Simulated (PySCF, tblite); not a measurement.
**C₃H₄BrF: geometry, NMR shifts and spin-spin couplings**

What NMR shifts and spin-spin couplings should C₃H₄BrF (`C=C(Br)CF`) show?

Computed with tblite 0.8.0 and PySCF 2.14.0, with density-fitted response routines of our own, on a single molecule in the gas phase. Atoms are numbered from 0 throughout.

## 1. The molecule as given

9 atoms, charge 0, multiplicity 1; geometry from: force field or distance geometry start.

Bonds of the start (Å): C0–C1 1.35, C1–Br2 1.87, C1–C3 1.50, C3–F4 1.38, C0–H5 1.09, C0–H6 1.08, C3–H7 1.09, C3–H8 1.08.

## 2. Optimising the geometry with GFN2-xTB, one coordinate held

The job: settings as JSON, then the geometry in Å.

```
{"job": {"kind": "relax", "xc": "GFN2-xTB", "basis": "xTB"}, "charge": 0, "multiplicity": 1}
C      1.311300    -0.342200    -0.398200
C      0.305300     0.375100     0.147800
Br     0.658300     1.994900     1.022000
C     -1.133300    -0.036000     0.143500
F     -1.316800    -1.243100     0.786700
H      1.096300    -1.283900    -0.898300
H      2.334400     0.001000    -0.373900
H     -1.745400     0.697200     0.678500
H     -1.497300    -0.158400    -0.870800
```

Run with:

```console
OMP_NUM_THREADS=1 python probes_run.py task.json out
```

This one command runs all jobs of the session in turn.

The log of the run:

```text
step      E/eV     max force
  0    -469.05664    1.932
  1    -469.07972    1.428
  2    -469.09568    0.224
  3    -469.09739    0.157
  4    -469.09858    0.114
  5    -469.09959    0.118
  6    -469.10034    0.094
  7    -469.10079    0.075
  8    -469.10130    0.075
  9    -469.10193    0.084
 10    -469.10247    0.091
 11    -469.10274    0.071
 12    -469.10287    0.055
 13    -469.10298    0.066
 14    -469.10310    0.068
 15    -469.10320    0.060
 16    -469.10327    0.059
 17    -469.10332    0.059
 18    -469.10337    0.056
 19    -469.10341    0.054
 20    -469.10342    0.061
 21    -469.10343    0.063
 22    -469.10344    0.063
```

One coordinate is held by a constraint (a dihedral, as typed in the start), so the force along it need not vanish.

Step by step:

| step | energy from step 0 (eV) | largest force (eV/Å) |
| --- | --- | --- |
| 0 | 0.0000 | 1.9319 |
| 1 | -0.0231 | 1.4280 |
| 2 | -0.0390 | 0.2244 |
| 3 | -0.0408 | 0.1571 |
| 4 | -0.0419 | 0.1140 |
| 5 | -0.0429 | 0.1177 |
| 6 | -0.0437 | 0.0944 |
| 7 | -0.0442 | 0.0747 |
| 8 | -0.0447 | 0.0747 |
| 9 | -0.0453 | 0.0845 |
| 10 | -0.0458 | 0.0911 |
| 11 | -0.0461 | 0.0706 |
| 12 | -0.0462 | 0.0553 |
| 13 | -0.0463 | 0.0661 |
| 14 | -0.0465 | 0.0683 |
| 15 | -0.0466 | 0.0597 |
| 16 | -0.0466 | 0.0586 |
| 17 | -0.0467 | 0.0590 |
| 18 | -0.0467 | 0.0564 |
| 19 | -0.0468 | 0.0545 |
| 20 | -0.0468 | 0.0607 |
| 21 | -0.0468 | 0.0633 |
| 22 | -0.0468 | 0.0627 |

Close pairs (by a distance rule), those that changed most:

| bond | before (Å) | after (Å) | change (Å) |
| --- | --- | --- | --- |
| C1–Br2 | 1.874 | 1.909 | +0.035 |
| C0–C1 | 1.351 | 1.320 | -0.030 |
| C3–H8 | 1.085 | 1.097 | +0.012 |
| C0–H5 | 1.088 | 1.077 | -0.011 |
| C1–C3 | 1.496 | 1.503 | +0.007 |
| C3–F4 | 1.380 | 1.374 | -0.007 |
| C0–H6 | 1.079 | 1.075 | -0.004 |
| C3–H7 | 1.095 | 1.094 | -0.001 |

The end geometry stands in the next job.

## 3. Shielding tensors: PBE0/pcSseg-1

The job: settings as JSON, then the geometry in Å.

```
{"job": {"kind": "nmr", "xc": "PBE0", "basis": "pcSseg-1", "pop": true}, "charge": 0, "multiplicity": 1}
C      1.287824    -0.334337    -0.395622
C      0.313961     0.380257     0.137854
Br     0.689009     2.027797     1.026835
C     -1.130381    -0.035502     0.141986
F     -1.271790    -1.250325     0.767072
H      1.070559    -1.268447    -0.885908
H      2.317817    -0.028531    -0.351721
H     -1.760090     0.676173     0.684124
H     -1.503701    -0.163441    -0.881260
```

With the program's defaults for keys left out, this is: GIAO PBE0/pcSseg-1 NMR shielding, non-relativistic, gas phase.

The log of the run:

```text
coarse grid: 38064 points
cycle   1  E = -2789.8006554167  dE = -6.726e-01  |g| = 8.377e-01  |ddm| = 2.805e+00
cycle   2  E = -2789.7478227865  dE =  5.283e-02  |g| = 8.257e-01  |ddm| = 9.014e-01
cycle   3  E = -2789.8401512692  dE = -9.233e-02  |g| = 2.631e-01  |ddm| = 7.441e-01
cycle   4  E = -2789.8533177639  dE = -1.317e-02  |g| = 7.014e-02  |ddm| = 2.240e-01
cycle   5  E = -2789.8542612887  dE = -9.435e-04  |g| = 1.874e-02  |ddm| = 6.323e-02
cycle   6  E = -2789.8543315537  dE = -7.026e-05  |g| = 2.689e-03  |ddm| = 1.431e-02
cycle   7  E = -2789.8543324766  dE = -9.229e-07  |g| = 9.444e-04  |ddm| = 3.237e-03
final grid: 79792 points
cycle   8  E = -2789.8543230633  dE =  1.640e-07  |g| = 1.359e-03  |ddm| = 2.765e-03
cycle   9  E = -2789.8543226719  dE =  3.914e-07  |g| = 1.916e-03  |ddm| = 3.273e-03
cycle  10  E = -2789.8543234743  dE = -8.024e-07  |g| = 1.039e-04  |ddm| = 1.820e-03
cycle  11  E = -2789.8543234764  dE = -2.156e-09  |g| = 2.365e-05  |ddm| = 9.856e-05
cycle  12  E = -2789.8543234766  dE = -1.451e-10  |g| = 8.686e-06  |ddm| = 2.956e-05
converged SCF energy = -2789.8543234766

GIAO shielding tensors (ppm)
atom      isotropic    diamagn.    paramagn.     s11        s22        s33       span
  0 C       54.215     251.950    -197.734    -61.363     72.172    151.837    213.199
  1 C       34.625     256.429    -221.804    -74.705     70.024    108.556    183.261
  2 Br    1917.673    3121.670   -1203.997   1381.430   1509.359   2862.230   1480.800
  3 C       96.363     238.157    -141.794     72.082     84.756    132.252     60.171
  4 F      389.144     472.320     -83.176    326.128    369.782    471.522    145.394
  5 H       25.408      30.113      -4.705     21.715     24.282     30.226      8.511
  6 H       25.395      29.237      -3.841     21.542     23.508     31.136      9.594
  7 H       26.620      27.338      -0.718     21.788     27.679     30.392      8.604
  8 H       26.315      27.690      -1.375     22.658     26.935     29.353      6.695
```

Run time: 17 s. Hardware: 1 thread of Intel Xeon Platinum 8259CL at 2.50GHz, shared host; peak memory 0.59 GiB.

The references, computed at this level on geometries of the same kind, shield at (ppm): ¹H TMS 31.72, ¹³C TMS 186.9, ¹⁹F CFCl3 170.9, ⁷⁹Br HBr 2622. Their shielding less the atom's gives the shift. The references are single molecules in the gas phase. Each atom is listed at this fixed geometry, with no averaging over motion; a spectrum would average atoms that exchange fast.

| atoms | environment | σ (ppm) | δ (ppm) |
| --- | --- | --- | --- |
| C1 | fully substituted alkene carbon | 34.6 | 152.3 |
| C0 | terminal =CH2 carbon | 54.2 | 132.7 |
| C3 | allylic sp3 CH2 bonded to F | 96.4 | 90.6 |
| H6 | hydrogen on a terminal =CH2 carbon | 25.40 | 6.32 |
| H5 | hydrogen on a terminal =CH2 carbon | 25.41 | 6.31 |
| H8 | hydrogen on an allylic sp3 CH2 bonded to F | 26.32 | 5.40 |
| H7 | hydrogen on an allylic sp3 CH2 bonded to F | 26.62 | 5.10 |
| Br2 | bromine bonded to C | 1918 | 704 |
| F4 | fluorine on an sp3 carbon | 389.1 | -218.2 |

Charges from the same density, by scheme (e):

| atoms | Mulliken | IAO | Hirshfeld | ESP fit |
| --- | --- | --- | --- | --- |
| C0 | 0.00 | -0.30 | -0.10 | -0.29 |
| C1 | -0.39 | -0.07 | 0.00 | -0.12 |
| Br2 | -0.09 | 0.00 | -0.02 | -0.04 |
| C3 | 0.30 | 0.03 | 0.02 | 0.15 |
| F4 | -0.33 | -0.32 | -0.12 | -0.21 |

Mayer bond orders: C0–C1 1.90, C1–Br2 1.04, C1–C3 0.98, C3–F4 0.91.

## 4. J couplings: B3LYP/pcSseg-1+pcJ-1

Settings changed since step 3:

```diff
@@ -1,2 +1,2 @@
-{"job": {"kind": "nmr", "xc": "PBE0", "basis": "pcSseg-1", "pop": true}, "charge": 0, "multiplicity": 1}
+{"job": {"kind": "j", "xc": "B3LYP", "basis": "pcJ-1"}, "charge": 0, "multiplicity": 1}
 C      1.287824    -0.334337    -0.395622
```

With the program's defaults for keys left out, this is: B3LYP/pcJ-1 Br:pcSseg-1 indirect spin-spin coupling, non-relativistic, gas phase.

The log of the run:

```text
coarse grid: 38064 points
cycle   1  E = -2790.3943263314  dE = -7.102e-01  |g| = 8.939e-01  |ddm| = 2.657e+00
cycle   2  E = -2790.3200867103  dE =  7.424e-02  |g| = 9.404e-01  |ddm| = 1.048e+00
cycle   3  E = -2790.4362365802  dE = -1.161e-01  |g| = 3.036e-01  |ddm| = 8.630e-01
cycle   4  E = -2790.4528531283  dE = -1.662e-02  |g| = 8.749e-02  |ddm| = 2.515e-01
cycle   5  E = -2790.4543445488  dE = -1.491e-03  |g| = 2.530e-02  |ddm| = 7.984e-02
cycle   6  E = -2790.4544743556  dE = -1.298e-04  |g| = 3.424e-03  |ddm| = 1.895e-02
cycle   7  E = -2790.4544757578  dE = -1.402e-06  |g| = 1.395e-03  |ddm| = 4.170e-03
final grid: 79792 points
cycle   8  E = -2790.4544440122  dE =  5.913e-07  |g| = 2.185e-03  |ddm| = 4.030e-03
cycle   9  E = -2790.4544424927  dE =  1.520e-06  |g| = 3.401e-03  |ddm| = 5.451e-03
cycle  10  E = -2790.4544451477  dE = -2.655e-06  |g| = 2.029e-04  |ddm| = 3.143e-03
cycle  11  E = -2790.4544451567  dE = -9.017e-09  |g| = 4.670e-05  |ddm| = 1.919e-04
cycle  12  E = -2790.4544451572  dE = -5.325e-10  |g| = 1.463e-05  |ddm| = 5.224e-05
converged SCF energy = -2790.4544451572

Indirect spin-spin couplings (Hz)
  i      j    bonds     total        FC       PSO       DSO        SD
  0 C    1 C    1     91.678    95.884    -9.343     0.288     4.848
  0 C    3 C    2      3.266     3.326    -0.048     0.004    -0.016
  0 C    4 F    3      6.213     8.052    -2.227    -0.010     0.398
  0 C    5 H    1    167.306   165.868     0.273     0.764     0.401
  0 C    6 H    1    173.403   171.918     0.254     0.797     0.435
  0 C    7 H    3      5.865     5.894     0.509    -0.473    -0.065
  0 C    8 H    3      3.566     3.565    -0.006    -0.034     0.041
  1 C    3 C    1     56.588    56.564    -1.303     0.366     0.961
  1 C    4 F    2     13.544    17.700    -3.440     0.208    -0.923
  1 C    5 H    2      7.786     9.537    -1.433    -0.164    -0.153
  1 C    6 H    2     -7.011    -5.636    -1.209    -0.164    -0.001
  1 C    7 H    2     -5.830    -6.085    -0.147     0.228     0.174
  1 C    8 H    2      1.715     1.535    -0.064     0.190     0.054
  3 C    4 F    1   -233.585  -283.855    27.385     0.785    22.099
  3 C    5 H    3      4.359     4.360    -0.074     0.118    -0.044
  3 C    6 H    3      8.123     8.095     0.408    -0.407     0.027
  3 C    7 H    1    161.275   160.319    -0.479     1.213     0.222
  3 C    8 H    1    155.556   154.603    -0.362     1.136     0.179
  4 F    5 H    4     -4.133    -4.151    -0.450     0.531    -0.063
  4 F    6 H    4     -4.634    -4.896     0.964    -1.196     0.494
  4 F    7 H    2     52.605    46.917    10.298    -0.861    -3.749
  4 F    8 H    2     54.760    49.472    10.079    -1.026    -3.765
  5 H    6 H    2     -3.556    -4.362     3.741    -3.139     0.203
  5 H    7 H    4      0.407     0.445     1.763    -1.741    -0.060
  5 H    8 H    4     -1.824    -1.998    -0.595     0.707     0.063
  6 H    7 H    4      2.405     2.571     1.723    -1.922     0.033
  6 H    8 H    4     -2.173    -2.232     1.505    -1.491     0.045
  7 H    8 H    2    -11.347   -12.135     2.234    -1.778     0.332
```

Wall time 52 s (1 thread of Intel Xeon Platinum 8259CL at 2.50GHz, shared host); peak memory 0.8 GiB.

A choice of the couplings up to four bonds, sorted by the number of bonds; isotopes 13C, 19F, 1H:

| pair | bonds | J (Hz) | Fermi contact (Hz) | dihedral (°) |
| --- | --- | --- | --- | --- |
| C3–F4 | 1 | -233.6 | -283.9 | – |
| C0–H6 | 1 | 173.4 | 171.9 | – |
| C0–H5 | 1 | 167.3 | 165.9 | – |
| C3–H7 | 1 | 161.3 | 160.3 | – |
| C3–H8 | 1 | 155.6 | 154.6 | – |
| C0–C1 | 1 | 91.7 | 95.9 | – |
| C1–C3 | 1 | 56.6 | 56.6 | – |
| F4–H8 | 2 | 54.8 | 49.5 | – |
| F4–H7 | 2 | 52.6 | 46.9 | – |
| C1–F4 | 2 | 13.5 | 17.7 | – |
| H7–H8 | 2 | -11.3 | -12.1 | – |
| C1–H5 | 2 | 7.8 | 9.5 | – |
| C1–H6 | 2 | -7.0 | -5.6 | – |
| C1–H7 | 2 | -5.8 | -6.1 | – |
| H5–H6 | 2 | -3.6 | -4.4 | – |
| C0–C3 | 2 | 3.3 | 3.3 | – |
| C3–H6 | 3 | 8.1 | 8.1 | -178 |
| C0–F4 | 3 | 6.2 | 8.1 | 58 |
| C0–H7 | 3 | 5.9 | 5.9 | 177 |
| C3–H5 | 3 | 4.4 | 4.4 | 1 |
| C0–H8 | 3 | 3.6 | 3.6 | -60 |
| F4–H6 | 4 | -4.6 | -4.9 | – |
| F4–H5 | 4 | -4.1 | -4.2 | – |
| H6–H7 | 4 | 2.4 | 2.6 | – |
| H6–H8 | 4 | -2.2 | -2.2 | – |
| H5–H8 | 4 | -1.8 | -2.0 | – |

The response was solved for the nuclei of C, F, H alone, so couplings that need other nuclei can be missing.

Quadrupole couplings from the field gradients of the same density:

| atom | isotope | eQq/h (MHz) | η |
| --- | --- | --- | --- |
| Br2 | 79Br | 575.4 | 0.08 |

## 5. Outcome

```
                                quantity                       value
  ¹³C shifts against TMS (PBE0/pcSseg-1)      152.3, 132.7, 90.6 ppm
   ¹H shifts against TMS (PBE0/pcSseg-1)  6.32, 6.31, 5.40, 5.10 ppm
 ⁷⁹Br shifts against HBr (PBE0/pcSseg-1)                     704 ppm
¹⁹F shifts against CFCl3 (PBE0/pcSseg-1)                  -218.2 ppm
 largest coupling (B3LYP/pcSseg-1+pcJ-1)    ¹J(C,F) C3–F4, -233.6 Hz
```

In words: The optimisation took 22 steps and gained 0.047 eV; among the bonded pairs, C1–Br2 changed most, from 1.874 to 1.909 Å. C1 stands next to heavy halogen, whose spin-orbit shielding this run leaves out, so the computed shift lies too far downfield, most of all for carbon beside Br or I. Shifts at one fixed geometry are not the observed spectrum, which averages over the motion. The geometry holds a dihedral fixed, so it need not be a minimum. At PBE0/pcSseg-1: Shielding is most anisotropic at Br2 (span 1481 ppm, paramagnetic term -1204 ppm). The largest coupling computed is C3–F4, -233.6 Hz, of which the Fermi-contact term gives -283.9 Hz. Spin-orbit coupling is left out, which matters for shieldings and couplings at and beside the heavy atoms.
